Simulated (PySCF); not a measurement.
# HO···Zn···CH2F: magnetic exchange, part 2 of 3

PySCF 2.14.0. Atoms count from 0. Earlier steps stand in the parts before.

## 5. Magnetic exchange: PBE/def2-SVP

Job settings and geometry (Å):

```
{"job": {"kind": "bs", "xc": "PBE", "grid": 1, "basis": "def2-SVP", "rks": true}, "charge": 0, "high_spin_multiplicity": 3, "spin_sites": [[[0, 1], 1], [[2, 3, 4, 5], 1]]}
O      0.140100     0.004100    -5.021700
H     -0.823300     0.004100    -5.021700
C      0.140100     0.004100     2.698300
F     -0.293500    -0.742500     3.712600
H      1.174500    -0.115600     2.448500
H     -0.477900     0.841600     2.445700
Zn     0.140100     0.004100    -1.261700
```

With the program's defaults for keys left out, this is: PBE/def2-SVP high-spin, broken-symmetry and restricted single points, gas phase.

Standard output:

```text
high-spin state, multiplicity 3
final grid: 30520 points
cycle   1  E = -1992.7615119883  dE =  6.074e-02  |g| = 8.788e-01  |ddm| = 1.881e+00
cycle   2  E = -1981.7469631152  dE =  1.101e+01  |g| = 2.001e+00  |ddm| = 3.581e+00
cycle   3  E = -1991.8358167767  dE = -1.009e+01  |g| = 1.118e+00  |ddm| = 4.356e+00
cycle   4  E = -1991.8841785061  dE = -4.836e-02  |g| = 1.087e+00  |ddm| = 1.249e-01
cycle   5  E = -1992.6448403801  dE = -7.607e-01  |g| = 9.095e-01  |ddm| = 2.045e+00
cycle   6  E = -1991.8716129914  dE =  7.732e-01  |g| = 1.073e+00  |ddm| = 2.103e+00
cycle   7  E = -1991.7940556521  dE =  7.756e-02  |g| = 1.200e+00  |ddm| = 2.726e-01
cycle   8  E = -1992.7637310245  dE = -9.697e-01  |g| = 8.527e-01  |ddm| = 2.438e+00
cycle   9  E = -1992.8846292032  dE = -1.209e-01  |g| = 6.653e-01  |ddm| = 2.052e-01
cycle  10  E = -1993.1199532064  dE = -2.353e-01  |g| = 4.608e-01  |ddm| = 8.209e-01
[... 15 cycles left out ...]
cycle  26  E = -1993.2470441551  dE = -9.342e-04  |g| = 4.190e-02  |ddm| = 3.292e-02
cycle  27  E = -1993.2473816175  dE = -3.375e-04  |g| = 3.443e-02  |ddm| = 2.265e-02
cycle  28  E = -1993.2485021779  dE = -1.121e-03  |g| = 1.178e-02  |ddm| = 1.261e-01
cycle  29  E = -1993.2459144155  dE =  2.588e-03  |g| = 5.566e-02  |ddm| = 2.404e-01
cycle  30  E = -1993.2478648087  dE = -1.950e-03  |g| = 2.927e-02  |ddm| = 3.066e-01
cycle  31  E = -1993.2482691629  dE = -4.044e-04  |g| = 2.853e-02  |ddm| = 2.619e-01
cycle  32  E = -1993.2494427857  dE = -1.174e-03  |g| = 6.592e-03  |ddm| = 1.471e-01
cycle  33  E = -1993.2494338679  dE =  8.918e-06  |g| = 7.027e-03  |ddm| = 5.104e-03
cycle  34  E = -1993.2497199236  dE = -2.861e-04  |g| = 6.516e-03  |ddm| = 1.185e-01
cycle  35  E = -1993.2497009848  dE =  1.894e-05  |g| = 1.410e-02  |ddm| = 9.166e-02
SCF not converged, last energy = -1993.2497009848
restart with level shift 0.3
final grid: 30520 points
cycle   1  E = -1993.2497813341  dE = -8.035e-05  |g| = 1.490e-02  |ddm| = 2.873e-02
cycle   2  E = -1993.2498092896  dE = -2.796e-05  |g| = 1.371e-02  |ddm| = 1.808e-02
cycle   3  E = -1993.2498861263  dE = -7.684e-05  |g| = 2.546e-03  |ddm| = 9.056e-03
cycle   4  E = -1993.2499004725  dE = -1.435e-05  |g| = 1.760e-03  |ddm| = 5.292e-03
cycle   5  E = -1993.2499102040  dE = -9.731e-06  |g| = 1.306e-03  |ddm| = 4.854e-03
cycle   6  E = -1993.2499182733  dE = -8.069e-06  |g| = 1.366e-03  |ddm| = 3.826e-03
cycle   7  E = -1993.2499256881  dE = -7.415e-06  |g| = 1.710e-03  |ddm| = 3.939e-03
cycle   8  E = -1993.2499329365  dE = -7.248e-06  |g| = 1.640e-03  |ddm| = 3.486e-03
cycle   9  E = -1993.2499401053  dE = -7.169e-06  |g| = 1.555e-03  |ddm| = 3.450e-03
cycle  10  E = -1993.2499484190  dE = -8.314e-06  |g| = 1.668e-03  |ddm| = 4.219e-03
...
cycle  60  E = -1993.2502382884  dE = -3.261e-06  |g| = 1.128e-03  |ddm| = 2.970e-03
cycle  61  E = -1993.2502399724  dE = -1.684e-06  |g| = 3.446e-03  |ddm| = 5.062e-03
cycle  62  E = -1993.2502452730  dE = -5.301e-06  |g| = 3.275e-03  |ddm| = 4.237e-03
cycle  63  E = -1993.2502483828  dE = -3.110e-06  |g| = 4.230e-03  |ddm| = 5.106e-03
cycle  64  E = -1993.2502567678  dE = -8.385e-06  |g| = 7.993e-04  |ddm| = 3.080e-03
cycle  65  E = -1993.2502597497  dE = -2.982e-06  |g| = 9.660e-04  |ddm| = 2.661e-03
cycle  66  E = -1993.2502627400  dE = -2.990e-06  |g| = 1.886e-03  |ddm| = 3.450e-03
cycle  67  E = -1993.2502603795  dE =  2.361e-06  |g| = 5.356e-03  |ddm| = 6.693e-03
cycle  68  E = -1993.2502727766  dE = -1.240e-05  |g| = 6.839e-04  |ddm| = 3.274e-03
cycle  69  E = -1993.2502754900  dE = -2.713e-06  |g| = 9.258e-04  |ddm| = 2.481e-03
cycle  70  E = -1993.2502782681  dE = -2.778e-06  |g| = 9.960e-04  |ddm| = 2.470e-03
SCF not converged, last energy = -1993.2502782681

broken-symmetry state, M_S = 0, start: spins of the second site flipped
final grid: 30520 points
cycle   1  E = -1992.8701064056  dE =  3.778e-01  |g| = 5.442e-01  |ddm| = 1.098e+00
cycle   2  E = -1978.1023617039  dE =  1.477e+01  |g| = 2.717e+00  |ddm| = 8.527e+00
cycle   3  E = -1992.2295252652  dE = -1.413e+01  |g| = 9.544e-01  |ddm| = 8.356e+00
cycle   4  E = -1992.4878866712  dE = -2.584e-01  |g| = 7.228e-01  |ddm| = 9.225e-01
cycle   5  E = -1992.5663299659  dE = -7.844e-02  |g| = 6.749e-01  |ddm| = 3.524e-01
cycle   6  E = -1992.5876119315  dE = -2.128e-02  |g| = 6.725e-01  |ddm| = 5.668e-02
cycle   7  E = -1992.5404879634  dE =  4.712e-02  |g| = 6.847e-01  |ddm| = 1.272e-01
cycle   8  E = -1992.5423833751  dE = -1.895e-03  |g| = 6.838e-01  |ddm| = 6.793e-03
cycle   9  E = -1992.5472457786  dE = -4.862e-03  |g| = 6.845e-01  |ddm| = 1.482e-01
cycle  10  E = -1988.3247227742  dE =  4.223e+00  |g| = 1.937e+00  |ddm| = 3.432e+00
[... 15 cycles left out ...]
cycle  26  E = -1992.8972088098  dE =  1.137e-02  |g| = 5.211e-01  |ddm| = 7.083e-02
cycle  27  E = -1992.9092624870  dE = -1.205e-02  |g| = 5.174e-01  |ddm| = 8.793e-02
cycle  28  E = -1992.9925675286  dE = -8.331e-02  |g| = 4.859e-01  |ddm| = 2.591e-01
cycle  29  E = -1992.7391162788  dE =  2.535e-01  |g| = 6.408e-01  |ddm| = 1.345e+00
cycle  30  E = -1992.8830661628  dE = -1.439e-01  |g| = 5.116e-01  |ddm| = 1.456e+00
cycle  31  E = -1992.8798329210  dE =  3.233e-03  |g| = 5.194e-01  |ddm| = 5.063e-02
cycle  32  E = -1992.8896079545  dE = -9.775e-03  |g| = 5.104e-01  |ddm| = 4.908e-02
cycle  33  E = -1992.8946871049  dE = -5.079e-03  |g| = 5.079e-01  |ddm| = 2.587e-02
cycle  34  E = -1992.8852938434  dE =  9.393e-03  |g| = 5.118e-01  |ddm| = 5.222e-02
cycle  35  E = -1992.8763037876  dE =  8.990e-03  |g| = 5.128e-01  |ddm| = 6.592e-02
SCF not converged, last energy = -1992.8763037876
restart with level shift 0.3
final grid: 30520 points
cycle   1  E = -1993.2501312439  dE = -2.180e-03  |g| = 1.426e-02  |ddm| = 5.085e-02
cycle   2  E = -1993.2503731535  dE = -2.419e-04  |g| = 5.917e-03  |ddm| = 2.217e-02
cycle   3  E = -1993.2504727241  dE = -9.957e-05  |g| = 4.501e-03  |ddm| = 1.516e-02
cycle   4  E = -1993.2505539393  dE = -8.122e-05  |g| = 3.525e-03  |ddm| = 1.298e-02
cycle   5  E = -1993.2506359083  dE = -8.197e-05  |g| = 3.542e-03  |ddm| = 1.300e-02
cycle   6  E = -1993.2507238824  dE = -8.797e-05  |g| = 3.718e-03  |ddm| = 1.348e-02
cycle   7  E = -1993.2508138379  dE = -8.996e-05  |g| = 6.062e-03  |ddm| = 1.547e-02
cycle   8  E = -1993.2509023098  dE = -8.847e-05  |g| = 9.318e-03  |ddm| = 1.708e-02
cycle   9  E = -1993.2510011126  dE = -9.880e-05  |g| = 1.126e-02  |ddm| = 1.786e-02
cycle  10  E = -1993.2510997256  dE = -9.861e-05  |g| = 1.324e-02  |ddm| = 1.881e-02
...
cycle  60  E = -1993.2519506020  dE = -1.031e-06  |g| = 1.283e-03  |ddm| = 2.005e-03
cycle  61  E = -1993.2519517056  dE = -1.104e-06  |g| = 4.188e-04  |ddm| = 1.163e-03
cycle  62  E = -1993.2519514202  dE =  2.855e-07  |g| = 2.532e-03  |ddm| = 3.541e-03
cycle  63  E = -1993.2519544286  dE = -3.008e-06  |g| = 4.912e-04  |ddm| = 1.599e-03
cycle  64  E = -1993.2519551599  dE = -7.313e-07  |g| = 3.378e-04  |ddm| = 1.059e-03
cycle  65  E = -1993.2519475205  dE =  7.639e-06  |g| = 5.476e-03  |ddm| = 6.477e-03
cycle  66  E = -1993.2519521576  dE = -4.637e-06  |g| = 4.844e-03  |ddm| = 4.331e-03
cycle  67  E = -1993.2519613961  dE = -9.238e-06  |g| = 1.521e-03  |ddm| = 2.603e-03
cycle  68  E = -1993.2519630917  dE = -1.696e-06  |g| = 5.265e-04  |ddm| = 1.487e-03
cycle  69  E = -1993.2519637018  dE = -6.100e-07  |g| = 4.110e-04  |ddm| = 1.009e-03
cycle  70  E = -1993.2519645138  dE = -8.120e-07  |g| = 4.367e-04  |ddm| = 1.355e-03
SCF not converged, last energy = -1993.2519645138

<S^2> high spin = 2.0043, broken symmetry = 0.9316
E(HS) - E(BS) = 370.09 cm-1
J_noodleman = -370.09 cm-1
J_unprojected = -185.04 cm-1
J_yamaguchi = -345.01 cm-1

restricted closed-shell singlet
final grid: 30520 points
cycle   1  E = -1977.9373051258  dE =  1.490e+01  |g| = 3.892e+00  |ddm| = 1.178e+01
cycle   2  E = -1791.5590103365  dE =  1.864e+02  |g| = 1.241e+01  |ddm| = 2.788e+01
cycle   3  E = -1913.3243374808  dE = -1.218e+02  |g| = 5.539e+00  |ddm| = 2.112e+01
cycle   4  E = -1982.4291014632  dE = -6.910e+01  |g| = 4.737e+00  |ddm| = 1.474e+01
cycle   5  E = -1986.7793572044  dE = -4.350e+00  |g| = 3.215e+00  |ddm| = 5.754e+00
cycle   6  E = -1986.3364064054  dE =  4.430e-01  |g| = 3.906e+00  |ddm| = 3.355e+00
cycle   7  E = -1979.7995659242  dE =  6.537e+00  |g| = 3.421e+00  |ddm| = 1.345e+01
cycle   8  E = -1984.7425848945  dE = -4.943e+00  |g| = 4.016e+00  |ddm| = 1.395e+01
cycle   9  E = -1992.1447008364  dE = -7.402e+00  |g| = 1.652e+00  |ddm| = 3.586e+00
cycle  10  E = -1980.8539005489  dE =  1.129e+01  |g| = 2.691e+00  |ddm| = 4.928e+00
[... 15 cycles left out ...]
cycle  26  E = -1992.8287130447  dE = -9.754e-03  |g| = 8.445e-01  |ddm| = 1.135e-01
cycle  27  E = -1992.4359587588  dE =  3.928e-01  |g| = 9.829e-01  |ddm| = 2.124e+00
cycle  28  E = -1993.1728881641  dE = -7.369e-01  |g| = 3.716e-01  |ddm| = 1.894e+00
cycle  29  E = -1992.4347044945  dE =  7.382e-01  |g| = 9.534e-01  |ddm| = 2.074e+00
cycle  30  E = -1992.8804277252  dE = -4.457e-01  |g| = 7.375e-01  |ddm| = 2.116e+00
cycle  31  E = -1992.8852751403  dE = -4.847e-03  |g| = 7.336e-01  |ddm| = 3.894e-02
cycle  32  E = -1992.8548656012  dE =  3.041e-02  |g| = 8.171e-01  |ddm| = 1.710e-01
cycle  33  E = -1992.8451894786  dE =  9.676e-03  |g| = 8.557e-01  |ddm| = 1.511e-01
cycle  34  E = -1992.8400157761  dE =  5.174e-03  |g| = 8.652e-01  |ddm| = 2.507e-02
cycle  35  E = -1992.8387136344  dE =  1.302e-03  |g| = 8.688e-01  |ddm| = 1.260e-02
SCF not converged, last energy = -1992.8387136344
restart with level shift 0.3
final grid: 30520 points
cycle   1  E = -1978.4751470700  dE =  1.436e+01  |g| = 3.690e+00  |ddm| = 1.162e+01
cycle   2  E = -1867.7895365136  dE =  1.107e+02  |g| = 8.860e+00  |ddm| = 2.689e+01
cycle   3  E = -1930.3363425230  dE = -6.255e+01  |g| = 5.723e+00  |ddm| = 1.959e+01
cycle   4  E = -1991.0211280984  dE = -6.068e+01  |g| = 3.032e+00  |ddm| = 1.209e+01
cycle   5  E = -1992.2859235646  dE = -1.265e+00  |g| = 1.228e+00  |ddm| = 2.690e+00
cycle   6  E = -1992.4274593032  dE = -1.415e-01  |g| = 9.724e-01  |ddm| = 6.669e-01
cycle   7  E = -1992.7259563441  dE = -2.985e-01  |g| = 1.099e+00  |ddm| = 2.135e+00
cycle   8  E = -1992.7896423615  dE = -6.369e-02  |g| = 9.227e-01  |ddm| = 1.471e-01
cycle   9  E = -1992.8734589398  dE = -8.382e-02  |g| = 7.316e-01  |ddm| = 2.402e-01
cycle  10  E = -1992.9930349435  dE = -1.196e-01  |g| = 4.622e-01  |ddm| = 4.632e-01
...
cycle  60  E = -1987.0541679237  dE =  3.164e-01  |g| = 2.917e+00  |ddm| = 4.440e-01
cycle  61  E = -1986.9889426425  dE =  6.523e-02  |g| = 2.820e+00  |ddm| = 2.456e-01
cycle  62  E = -1987.0696160644  dE = -8.067e-02  |g| = 2.741e+00  |ddm| = 1.641e-01
cycle  63  E = -1987.1676663277  dE = -9.805e-02  |g| = 2.677e+00  |ddm| = 1.627e-01
cycle  64  E = -1987.2336392738  dE = -6.597e-02  |g| = 2.638e+00  |ddm| = 1.270e-01
cycle  65  E = -1987.2480040698  dE = -1.436e-02  |g| = 2.629e+00  |ddm| = 7.170e-02
cycle  66  E = -1987.5089299001  dE = -2.609e-01  |g| = 2.522e+00  |ddm| = 4.025e-01
cycle  67  E = -1931.9808336043  dE =  5.553e+01  |g| = 5.372e+00  |ddm| = 1.359e+01
cycle  68  E = -1979.6726546804  dE = -4.769e+01  |g| = 4.123e+00  |ddm| = 1.007e+01
cycle  69  E = -1982.6625230690  dE = -2.990e+00  |g| = 5.145e+00  |ddm| = 3.107e+00
cycle  70  E = -1985.9433648988  dE = -3.281e+00  |g| = 4.508e+00  |ddm| = 2.783e+00
SCF not converged, last energy = -1985.9433648988
```

Run time: 2.2 min. Hardware: 1 thread of Intel Xeon Platinum 8259CL at 2.50GHz, shared host; peak memory 0.38 GiB.

Diagnosis: the SCF of the high-spin and the broken-symmetry state did not converge, so J is no result here.

[end of part 2 of 3]
